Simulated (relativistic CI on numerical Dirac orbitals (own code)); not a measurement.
**Ts CIX (Ts¹⁰⁸⁺): levels and lines**

Aim: the low levels of Ts¹⁰⁸⁺, their labels and the strongest lines; further runs change one setting each.

Method: Dirac-Coulomb-Breit CI, KLI orbitals optimised for each configuration, model QED (radiative potential, 1s self-energy scaled to tabulated hydrogen-like ionisation energies). Code: relativistic CI on numerical Dirac orbitals (own code) version 2.

### 1 What is computed

```
ion                       : Ts¹⁰⁸⁺ (Ts CIX)
nuclear charge            : 117
electrons                 : 9
isotope                   : A = 294
first configuration typed : [He] 2s2 2p5
```

The outer shells:

first configuration typed
```
[He] core
2s [↑↓]
2p [↑↓][↑↓][↑ ]
```

### 2 CI with the chosen configurations

Settings of the run:

```ini
atom Ts  Z=117  charge=108  electrons=9
nucleus A=294  rms_radius_fm=6.1289
hamiltonian dirac-coulomb  breit=on  qed=on  c_scale=1
orbitals kli  potential=per-configuration
slater_scale 1
correlation none
mixing on
configurations
  [He] 2s2 2p5
  [He] 2s 2p6
  [He] 2s2 2p4 3s
  [He] 2s2 2p4 3p
  [He] 2s2 2p4 3d
  [He] 2p6 3s
  [He] 2s 2p5 3s
  [He] 2s2 2p4 4s
  [He] 2p6 3p
  [He] 2s2 2p3 3s2
  [He] 2s2 2p4 4p
  [He] 2p6 3d
  [He] 2s2 2p4 4d
  [He] 2s 2p5 3p
  [He] 2s2 2p4 4f
  [He] 2s2 2p3 3s 3p
end
```

Main fields of the result record, rounded:

```text
status: converged
levels [i, E_cm, J2, conf, term, w_term, jj, w_jj, g, tau_s, breit_cm, qed_cm]:
  - [0, 0, 3, "2s2 2p5", "2P*", 0.9998, "2p3/2^3", 0.9998, 1.24, "-", 0, 0]
  - [1, 1.1498947e+08, 1, "2s2 2p5", "2P*", 1, "2p1/2 2p3/2^4", 1, 0.5061, 4.527e-14, -1.259e+06, -1.433e+05]
  - [2, 1.2181718e+08, 1, "2s 2p6", "2S", 0.9998, "2s", 0.9998, 1.846, 2.984e-16, -3.172e+05, -7.338e+05]
  - [3, 1.5871812e+08, 5, "2s2 2p4 3s", "4P", 0.6693, "2p3/2^2 3s", 0.9998, 1.381, 2.2e-15, -5.203e+05, 3.465e+04]
  - [4, 1.5891161e+08, 3, "2s2 2p4 3s", "2P", 0.5566, "2p3/2^2 3s", 0.9998, 1.1, 3.682e-16, -5.047e+05, 3.444e+04]
  - [5, 1.598287e+08, 1, "2s2 2p4 3s", "2S", 0.6639, "2p3/2^2 3s", 0.9997, 1.941, 7.363e-16, -2.061e+05, 3.374e+04]
  - [6, 1.6071374e+08, 5, "2s2 2p4 3p", "2D*", 0.37, "2p3/2^2 3p1/2", 0.9999, 1.113, 4.539e-14, -3.018e+05, -1.353e+05]
  - [7, 1.6075281e+08, 3, "2s2 2p4 3p", "4P*", 0.2988, "2p3/2^2 3p1/2", 0.9999, 1.368, 7.35e-14, -1.829e+05, -1.353e+05]
  - [8, 1.6176546e+08, 1, "2s2 2p4 3p", "2P*", 0.7395, "2p3/2^2 3p1/2", 0.9999, 0.6028, 5.217e-14, 5.679e+04, -1.353e+05]
  - [9, 1.9373031e+08, 7, "2s2 2p4 3p", "4D*", 0.6691, "2p3/2^2 3p3/2", 1, 1.263, 3.741e-15, -6.176e+05, -1.506e+05]
  - [10, 1.9374763e+08, 5, "2s2 2p4 3p", "2D*", 0.5171, "2p3/2^2 3p3/2", 1, 1.26, 3.748e-15, -5.989e+05, -1.506e+05]
  - [11, 1.9376968e+08, 1, "2s2 2p4 3p", "2P*", 0.5167, "2p3/2^2 3p3/2", 0.9999, 1.186, 3.757e-15, -5.767e+05, -1.506e+05]
  - [12, 1.945636e+08, 3, "2s2 2p4 3p", "2P*", 0.4956, "2p3/2^2 3p3/2", 0.9998, 1.256, 3.33e-15, -4.463e+05, -1.496e+05]
  - [13, 1.9500449e+08, 3, "2s2 2p4 3p", "2P*", 0.7168, "2p3/2^2 3p3/2", 0.9998, 1.287, 3.714e-15, -3.013e+05, -1.499e+05]
  - [14, 1.9577423e+08, 7, "2s2 2p4 3d", "2F", 0.3873, "2p3/2^2 3d3/2", 1, 1.035, 5.049e-15, -6.865e+05, -2.174e+05]
  - [15, 1.9583214e+08, 5, "2s2 2p4 3d", "2F", 0.3001, "2p3/2^2 3d3/2", 0.9989, 1.069, 7.351e-16, -6.203e+05, -2.174e+05]
  - [16, 1.958688e+08, 3, "2s2 2p4 3d", "4D", 0.3115, "2p3/2^2 3d3/2", 0.9999, 1.132, 2.256e-15, -4.75e+05, -2.174e+05]
  - [17, 1.9591495e+08, 1, "2s2 2p4 3d", "4P", 0.5381, "2p3/2^2 3d3/2", 0.9996, 1.696, 3.101e-16, -5.488e+05, -2.174e+05]
  - [18, 1.9688791e+08, 3, "2s2 2p4 3d", "2D", 0.6983, "2p3/2^2 3d3/2", 0.9992, 0.77, 1.398e-15, -2.988e+05, -2.175e+05]
  - [19, 2.0157725e+08, 9, "2s2 2p4 3d", "4F", 0.669, "2p3/2^2 3d5/2", 1, 1.197, 2.96e-13, -7.544e+05, -2.079e+05]
  - [20, 2.015954e+08, 7, "2s2 2p4 3d", "2F", 0.4996, "2p3/2^2 3d5/2", 1, 1.194, 1.145e-13, -7.176e+05, -2.079e+05]
  - [21, 2.0181756e+08, 1, "2s2 2p4 3d", "2P", 0.6565, "2p3/2^2 3d5/2", 0.9996, 1.085, 2.017e-16, -6.612e+05, -2.079e+05]
  - [22, 2.0212743e+08, 5, "2s2 2p4 3d", "2D", 0.5357, "2p3/2^2 3d5/2", 0.9993, 1.182, 7.996e-17, -6.988e+05, -2.08e+05]
  - [23, 2.0213972e+08, 3, "2s2 2p4 3d", "2P", 0.4707, "2p3/2^2 3d5/2", 0.9992, 1.174, 7.496e-17, -6.832e+05, -2.08e+05]
  - [24, 2.0282317e+08, 5, "2s2 2p4 3d", "2D", 0.6994, "2p3/2^2 3d5/2", 0.9996, 1.163, 1.751e-16, -4.136e+05, -2.08e+05]
  - [25, 2.4866025e+08, 5, "2s2 2p4 4s", "4P", 0.6692, "2p3/2^2 4s", 1, 1.386, 9.879e-16, -6.655e+05, -1.156e+05]
  - [26, 2.4872264e+08, 3, "2s2 2p4 4s", "2P", 0.5573, "2p3/2^2 4s", 0.9999, 1.094, 5.582e-16, -6.567e+05, -1.152e+05]
  - [27, 2.4943398e+08, 5, "2s2 2p4 4p", "2D*", 0.3704, "2p3/2^2 4p1/2", 0.9999, 1.119, 9.257e-16, -5.913e+05, -1.868e+05]
  - [28, 2.4945158e+08, 3, "2s2 2p4 4p", "4P*", 0.2985, "2p3/2^2 4p1/2", 0.9999, 1.362, 9.199e-16, -5.49e+05, -1.868e+05]
  - [29, 2.4973278e+08, 1, "2s2 2p4 4s", "2S", 0.664, "2p3/2^2 4s", 0.9999, 1.969, 7.558e-16, -3.479e+05, -1.154e+05]
  - [30, 2.5048835e+08, 1, "2s2 2p4 4p", "2P*", 0.7396, "2p3/2^2 4p1/2", 0.9999, 0.6323, 9.229e-16, -2.605e+05, -1.868e+05]
  - [31, 2.628758e+08, 7, "2s2 2p4 4p", "4D*", 0.6691, "2p3/2^2 4p3/2", 1, 1.27, 4.452e-15, -7.057e+05, -1.905e+05]
  - [32, 2.6288248e+08, 5, "2s2 2p4 4p", "2D*", 0.5175, "2p3/2^2 4p3/2", 0.9999, 1.266, 4.301e-15, -6.975e+05, -1.906e+05]
  - [33, 2.6289129e+08, 1, "2s2 2p4 4p", "2P*", 0.5161, "2p3/2^2 4p3/2", 0.9998, 1.169, 4.142e-15, -6.878e+05, -1.906e+05]
  - [34, 2.6316707e+08, 3, "2s2 2p4 4p", "2P*", 0.529, "2p3/2^2 4p3/2", 0.9991, 1.254, 4.42e-15, -6.481e+05, -1.894e+05]
  - [35, 2.6364369e+08, 7, "2s2 2p4 4d", "2F", 0.388, "2p3/2^2 4d3/2", 1, 1.042, 1.404e-15, -7.348e+05, -2.174e+05]
  - [36, 2.6366538e+08, 5, "2s2 2p4 4d", "2F", 0.3015, "2p3/2^2 4d3/2", 0.9993, 1.074, 9.065e-16, -7.103e+05, -2.174e+05]
  - [37, 2.6368574e+08, 3, "2s2 2p4 4d", "4D", 0.2918, "2p3/2^2 4d3/2", 0.9999, 1.145, 1.292e-15, -6.57e+05, -2.174e+05]
  - [38, 2.6369454e+08, 1, "2s2 2p4 4d", "4P", 0.5401, "2p3/2^2 4d3/2", 0.9997, 1.683, 6.012e-16, -6.829e+05, -2.174e+05]
  - [39, 2.6398577e+08, 3, "2s2 2p4 4p", "2P*", 0.6888, "2p3/2^2 4p3/2", 0.9997, 1.311, 4.385e-15, -3.774e+05, -1.903e+05]
  - [40, 2.6471419e+08, 3, "2s2 2p4 4d", "2D", 0.7191, "2p3/2^2 4d3/2", 0.999, 0.7791, 1.124e-15, -3.929e+05, -2.174e+05]
  - [41, 2.6615332e+08, 9, "2s2 2p4 4d", "4F", 0.6691, "2p3/2^2 4d5/2", 1, 1.206, 1.027e-15, -7.676e+05, -2.137e+05]
  - [42, 2.6616016e+08, 7, "2s2 2p4 4d", "2F", 0.4999, "2p3/2^2 4d5/2", 1, 1.204, 1.024e-15, -7.539e+05, -2.137e+05]
  - [43, 2.6624218e+08, 1, "2s2 2p4 4d", "2P", 0.659, "2p3/2^2 4d5/2", 0.9997, 1.118, 3.798e-16, -7.293e+05, -2.137e+05]
  - [44, 2.6635951e+08, 5, "2s2 2p4 4d", "2D", 0.5428, "2p3/2^2 4d5/2", 0.9994, 1.194, 1.816e-16, -7.388e+05, -2.136e+05]
  - "... 117 more rows left out ..."
lines, the strongest and those to the lowest levels [upper, lower, type, S_au, A_per_s, branching]:
  - [1, 0, "M1", 0.9981, 2.047e+13, 0.9265]
  - [6, 0, "E2", 1.036e-05, 2.073e+13, 0.941]
  - [9, 0, "E2", 2.22e-06, 8.479e+12, 0.03173]
  - [10, 0, "E2", 1.683e-06, 8.575e+12, 0.03214]
  - [12, 0, "E2", 3.524e-06, 2.751e+13, 0.09161]
  - [20, 0, "M2", 1.147e-06, 5.349e+12, 0.6122]
  - [50, 0, "E2", 6.037e-07, 4.549e+13, 0.02077]
  - [55, 0, "E2", 5.234e-06, 1.007e+14, 0.04882]
  - [56, 0, "E2", 1.871e-06, 7.202e+13, 0.03536]
  - [57, 0, "E2", 5.11e-06, 1.311e+14, 0.06262]
  - [58, 0, "E2", 2.103e-06, 4.124e+13, 0.02052]
  - [65, 1, "E2", 5.883e-06, 1.19e+13, 0.475]
  - [75, 0, "M1", 0.05182, 6.893e+12, 0.02331]
  - [76, 0, "E2", 4.733e-07, 1.876e+13, 0.06495]
  - [78, 0, "E2", 2.065e-07, 1.637e+13, 0.05588]
  - [79, 1, "E2", 2.121e-06, 1.655e+13, 0.05333]
  - [80, 0, "E2", 2.762e-07, 1.465e+13, 0.04756]
  - [80, 1, "E2", 3.242e-06, 1.687e+13, 0.05475]
n_levels_all: 234
total_energy [Ha]: -31435.083983
configurations [conf, odd, states, E_av_cm, breit_Ha, qed_Ha, corr_Ha]:
  - ["2s2 2p5", 1, 6, 3.83601e+07, 60.83, 59.66, "-"]
  - ["2s 2p6", 0, 2, 1.21851e+08, 61.27, 56.51, "-"]
  - ["2s2 2p4 3s", 0, 30, 2.36016e+08, 56.56, 59.54, "-"]
  - ["2s2 2p4 3p", 1, 90, 2.60074e+08, 56.6, 58.69, "-"]
  - ["2s2 2p4 3d", 0, 150, 2.76691e+08, 55.67, 58.38, "-"]
  - ["2p6 3s", 0, 2, 4.0358e+08, 57.87, 53.21, "-"]
  - ["2s 2p5 3s", 1, 24, 3.19288e+08, 56.81, 56.38, "-"]
  - ["2s2 2p4 4s", 0, 30, 3.2598e+08, 55.73, 58.81, "-"]
  - ["2p6 3p", 1, 6, 4.27371e+08, 57.89, 52.36, "-"]
  - ["2s2 2p3 3s2", 1, 20, 4.3557e+08, 52.58, 59.43, "-"]
  - ["2s2 2p4 4p", 1, 90, 3.35742e+08, 55.77, 58.48, "-"]
  - ["2p6 3d", 0, 10, 4.44043e+08, 57.1, 52.05, "-"]
  - ["2s2 2p4 4d", 0, 150, 3.42534e+08, 55.4, 58.37, "-"]
  - ["2s 2p5 3p", 0, 72, 3.43212e+08, 56.84, 55.53, "-"]
  - "... 2 more rows left out ..."
radial 2s2 2p5 [Ha, bohr]: {"<r^-3>(2p)": 92565.0, "<r^1>(2p)": 0.036733, "<r^2>(2p)": 0.0017254, "<r^4>(2p)": 6.4655e-06, "zeta(2p)": 349.65}
radial 2s 2p6 [Ha, bohr]: {"<r^1>(2s)": 0.036289, "<r^2>(2s)": 0.001635, "<r^4>(2s)": 5.0386e-06}
ionisation_energy [eV]: 43389.0
```

Run time: 0.71 s. Hardware: 1 thread, shared host.

The same levels in spectroscopic notation (° marks odd parity):

```csv
level,energy (keV),LS purity (%),jj purity (%),radiative lifetime (s)
2p5 2P°3/2,0.000,100,100,-
2p5 2P°1/2,14.257,100,100,4.5e-14
2s 2p6 2S1/2,15.103,100,100,3e-16
2p4 3s [2p3/2^2 3s] J=5/2,19.679,67,100,2.2e-15
2p4 3s [2p3/2^2 3s] J=3/2,19.703,56,100,3.7e-16
2p4 3s [2p3/2^2 3s] J=1/2,19.816,66,100,7.4e-16
2p4 3p [2p3/2^2 3p1/2] J=5/2°,19.926,37,100,4.5e-14
2p4 3p [2p3/2^2 3p1/2] J=3/2°,19.931,30,100,7.4e-14
2p4 3p [2p3/2^2 3p1/2] J=1/2°,20.056,74,100,5.2e-14
2p4 3p [2p3/2^2 3p3/2] J=7/2°,24.019,67,100,3.7e-15
2p4 3p [2p3/2^2 3p3/2] J=5/2°,24.022,52,100,3.7e-15
2p4 3p [2p3/2^2 3p3/2] J=1/2°,24.024,52,100,3.8e-15
2p4 3p [2p3/2^2 3p3/2] J=3/2°,24.123,50,100,3.3e-15
2p4 3p [2p3/2^2 3p3/2] J=3/2° (ii),24.177,72,100,3.7e-15
```

Where the configurations lie:

| configuration | levels among the lowest 60 | parity | lowest (keV) | highest (keV) |
| --- | --- | --- | --- | --- |
| 2p5 | 2 | odd | 0.000 | 14.257 |
| 2s 2p6 | 1 | even | 15.103 | 15.103 |
| 2p4 3s | 4 | even | 19.679 | 34.002 |
| 2p4 3p | 8 | odd | 19.926 | 24.177 |
| 2p4 3d | 11 | even | 24.273 | 25.147 |
| 2p4 4s | 3 | even | 30.830 | 30.963 |
| 2p4 4p | 8 | odd | 30.926 | 32.730 |
| 2p4 4d | 11 | even | 32.688 | 33.138 |
| 2p4 4f | 12 | odd | 33.042 | 33.316 |

Strongest E1 lines among the lowest 162 of 234 levels, by gA:

| upper | lower | wavelength (nm) | A (1/s) |
| --- | --- | --- | --- |
| 2p4 3d [2p1/2 2p3/2^3 3d5/2] J=3/2 (ii) | 2p5 2P°1/2 | 0.04929 | 1.93e+16 |
| 2p4 3d [2p3/2^2 3d5/2] J=5/2 | 2p5 2P°3/2 | 0.04947 | 1.25e+16 |
| 2p4 3d [2p1/2 2p3/2^3 3d3/2] J=3/2 (ii) | 2p5 2P°3/2 | 0.03208 | 1.42e+16 |
| 2p4 3d [2p3/2^2 3d5/2] J=3/2 | 2p5 2P°3/2 | 0.04947 | 1.33e+16 |
| 2p4 3d [2p1/2 2p3/2^3 3d3/2] J=5/2 (ii) | 2p5 2P°3/2 | 0.03209 | 8.65e+15 |
| 2p4 3d [2p1/2 2p3/2^3 3d5/2] J=1/2 | 2p5 2P°1/2 | 0.04928 | 1.91e+16 |
| 2p4 3d [2p3/2^2 3d5/2] J=5/2 (ii) | 2p5 2P°3/2 | 0.04930 | 5.71e+15 |
| 2p4 3d [2p1/2 2p3/2^3 3d3/2] J=5/2 | 2p5 2P°3/2 | 0.03211 | 5.65e+15 |
| 2s 2p5 3p [2s 2p3/2^3 3p1/2] J=5/2 | 2p5 2P°3/2 | 0.03548 | 4.87e+15 |
| 2p4 3d [2p1/2 2p3/2^3 3d3/2] J=1/2 (ii) | 2p5 2P°3/2 | 0.03209 | 1.41e+16 |

### 3 Non-relativistic limit (c × 1000)

Settings: those of step 2 with these lines changed.

```diff
@@ -2,3 +2,3 @@
 nucleus A=294  rms_radius_fm=6.1289
-hamiltonian dirac-coulomb  breit=on  qed=on  c_scale=1
+hamiltonian dirac-coulomb  breit=off  qed=off  c_scale=1000
 orbitals kli  potential=per-configuration
```

Results of the run:

```text
status: converged
levels [i, E_cm, J2, conf, term, w_term, w_jj]:
  - [0, 0, 3, "2s2 2p5", "2P*", 1, 1]
  - [1, 61.860095, 1, "2s2 2p5", "2P*", 1, 1]
  - [2, 4975092.6, 1, "2s 2p6", "2S", 1, 1]
  - [3, 1.8895782e+08, 5, "2s2 2p4 3s", "4P", 0.995, 0.6634]
  - [4, 1.8895785e+08, 3, "2s2 2p4 3s", "4P", 0.995, 0.8844]
  - [5, 1.8895788e+08, 1, "2s2 2p4 3s", "4P", 0.995, 0.4422]
  - [6, 1.8918497e+08, 3, "2s2 2p4 3s", "2P", 0.9935, 0.552]
  - [7, 1.8918501e+08, 1, "2s2 2p4 3s", "2P", 0.9935, 0.6623]
  - [8, 1.8955799e+08, 5, "2s2 2p4 3s", "2D", 0.9947, 0.6632]
  - [9, 1.8955799e+08, 3, "2s2 2p4 3s", "2D", 0.9947, 0.6632]
  - [10, 1.9015979e+08, 1, "2s2 2p4 3s", "2S", 0.9737, 0.6491]
  - [11, 1.9024264e+08, 5, "2s2 2p4 3p", "4P*", 0.9819, 0.4363]
  - "... 188 more rows left out ..."
n_levels_all: 234
total_energy [Ha]: -24839.713781
configurations [conf, odd, states, E_av_cm, breit_Ha, qed_Ha, corr_Ha]:
  - ["2s2 2p5", 1, 6, 531.871, 0, 0, "-"]
  - ["2s 2p6", 0, 2, 4.98388e+06, 0, 0, "-"]
  - ["2s2 2p4 3s", 0, 30, 1.89326e+08, 0, 0, "-"]
  - ["2s2 2p4 3p", 1, 90, 1.90802e+08, 0, 0, "-"]
  - ["2s2 2p4 3d", 0, 150, 1.92662e+08, 0, 0, "-"]
  - ["2p6 3s", 0, 2, 1.9896e+08, 0, 0, "-"]
  - ["2s 2p5 3s", 1, 24, 1.93769e+08, 0, 0, "-"]
  - ["2s2 2p4 4s", 0, 30, 2.55423e+08, 0, 0, "-"]
  - ["2p6 3p", 1, 6, 2.0034e+08, 0, 0, "-"]
  - ["2s2 2p3 3s2", 1, 20, 3.80404e+08, 0, 0, "-"]
  - ["2s2 2p4 4p", 1, 90, 2.56047e+08, 0, 0, "-"]
  - ["2p6 3d", 0, 10, 2.02196e+08, 0, 0, "-"]
  - ["2s2 2p4 4d", 0, 150, 2.56772e+08, 0, 0, "-"]
  - ["2s 2p5 3p", 0, 72, 1.95197e+08, 0, 0, "-"]
  - "... 2 more rows left out ..."
```

Wall time 0.26 s (1 thread, shared host).

Shifts of the excitation energies against the main run, counted from its lowest level (keV): (levels that can't be paired are left out)

| level | main run | shift |
| --- | --- | --- |
| 2p5 2P°1/2 | 14.257 | -14.257 |
| 2s 2p6 2S1/2 | 15.103 | -14.487 |
| 2p4 3s [2p3/2^2 3s] J=5/2 | 19.679 | +3.749 |
| 2p4 3p [2p3/2^2 3p1/2] J=3/2° | 19.931 | +3.656 |
| 2p4 3p [2p3/2^2 3p3/2] J=7/2° | 24.019 | -0.407 |

### 4 The first 3 configurations alone

Settings of the run:

```ini
atom Ts  Z=117  charge=108  electrons=9
nucleus A=294  rms_radius_fm=6.1289
hamiltonian dirac-coulomb  breit=on  qed=on  c_scale=1
orbitals kli  potential=per-configuration
slater_scale 1
correlation none
mixing on
configurations
  [He] 2s2 2p5
  [He] 2s 2p6
  [He] 2s2 2p4 3s
end
```

Results of the run:

```text
status: converged
levels [i, E_cm, J2, conf, term, w_term, w_jj]:
  - [0, 0, 3, "2s2 2p5", "2P*", 1, 1]
  - [1, 1.149578e+08, 1, "2s2 2p5", "2P*", 1, 1]
  - [2, 1.2180926e+08, 1, "2s 2p6", "2S", 1, 1]
  - [3, 1.5871024e+08, 5, "2s2 2p4 3s", "4P", 0.6694, 1]
  - [4, 1.5890418e+08, 3, "2s2 2p4 3s", "2P", 0.5567, 1]
  - [5, 1.5983547e+08, 1, "2s2 2p4 3s", "2S", 0.664, 1]
  - [6, 2.7422511e+08, 3, "2s2 2p4 3s", "4P", 0.8798, 1]
  - [7, 2.7426255e+08, 5, "2s2 2p4 3s", "2D", 0.6694, 1]
  - [8, 2.7436908e+08, 1, "2s2 2p4 3s", "2P", 0.6663, 1]
  - [9, 2.7442138e+08, 3, "2s2 2p4 3s", "2D", 0.6526, 1]
n_levels_all: 11
total_energy [Ha]: -31434.897898
configurations [conf, odd, states, E_av_cm, breit_Ha, qed_Ha, corr_Ha]:
  - ["2s2 2p5", 1, 6, 3.83193e+07, 60.83, 59.66, "-"]
  - ["2s 2p6", 0, 2, 1.2181e+08, 61.27, 56.51, "-"]
  - ["2s2 2p4 3s", 0, 30, 2.35976e+08, 56.56, 59.54, "-"]
```

Wall time 0.076 s (1 thread, shared host).

How the levels moved (eV, from the main run's lowest level): (levels that can't be paired are left out)

| level | main run | shift |
| --- | --- | --- |
| 2p5 2P°1/2 | 14256.88 | -3.93 |
| 2s 2p6 2S1/2 | 15103.41 | -0.98 |
| 2p4 3s [2p3/2^2 3s] J=5/2 | 19678.54 | -0.98 |
| 2p4 3s [2p3/2^2 3s] J=3/2 | 19702.53 | -0.92 |
| 2p4 3s [2p3/2^2 3s] J=1/2 | 19816.23 | +0.84 |

### 5 What each setting moved

| run | time | mean size of shift, levels followed (cm⁻¹) | lowest level | ionisation energy (eV) |
| --- | --- | --- | --- | --- |
| main run | 0.71 s | 0 | 2p5 2P°3/2 | 43389 |
| non-relativistic limit (c × 1000) | 0.26 s | 58968620 | 2p5 2P°3/2 | - |
| the first 3 configurations alone | 0.076 s | 12333 | 2p5 2P°3/2 | - |

### 6 Outcome

| quantity | value |
| --- | --- |
| lowest level | 2p5 2P°3/2 |
| first excitation | 2p5 2P°1/2, 14256.88 eV |
| lowest level of the other parity | 2s 2p6 2S1/2, 15103.41 eV |
| levels in the model | 234 |
| strongest E1 line to the lowest level among the lowest 162 of 234 levels | 0.04947 nm, from 2p4 3d [2p3/2^2 3d5/2] J=5/2 |
| ionisation energy | 43389 eV |

**Reading.** 2p5 2P°3/2 comes out lowest; its LS label holds 100 % and its jj label 100 %; over the low levels the means are 64 and 100 %, so jj coupling describes them better. Of the changes tried, the run «non-relativistic limit (c × 1000)» moves the low levels most, by 58968620 cm⁻¹ on average. The first configuration was taken from a lighter ion with as many electrons. Lifetimes count radiative decay inside the model alone.
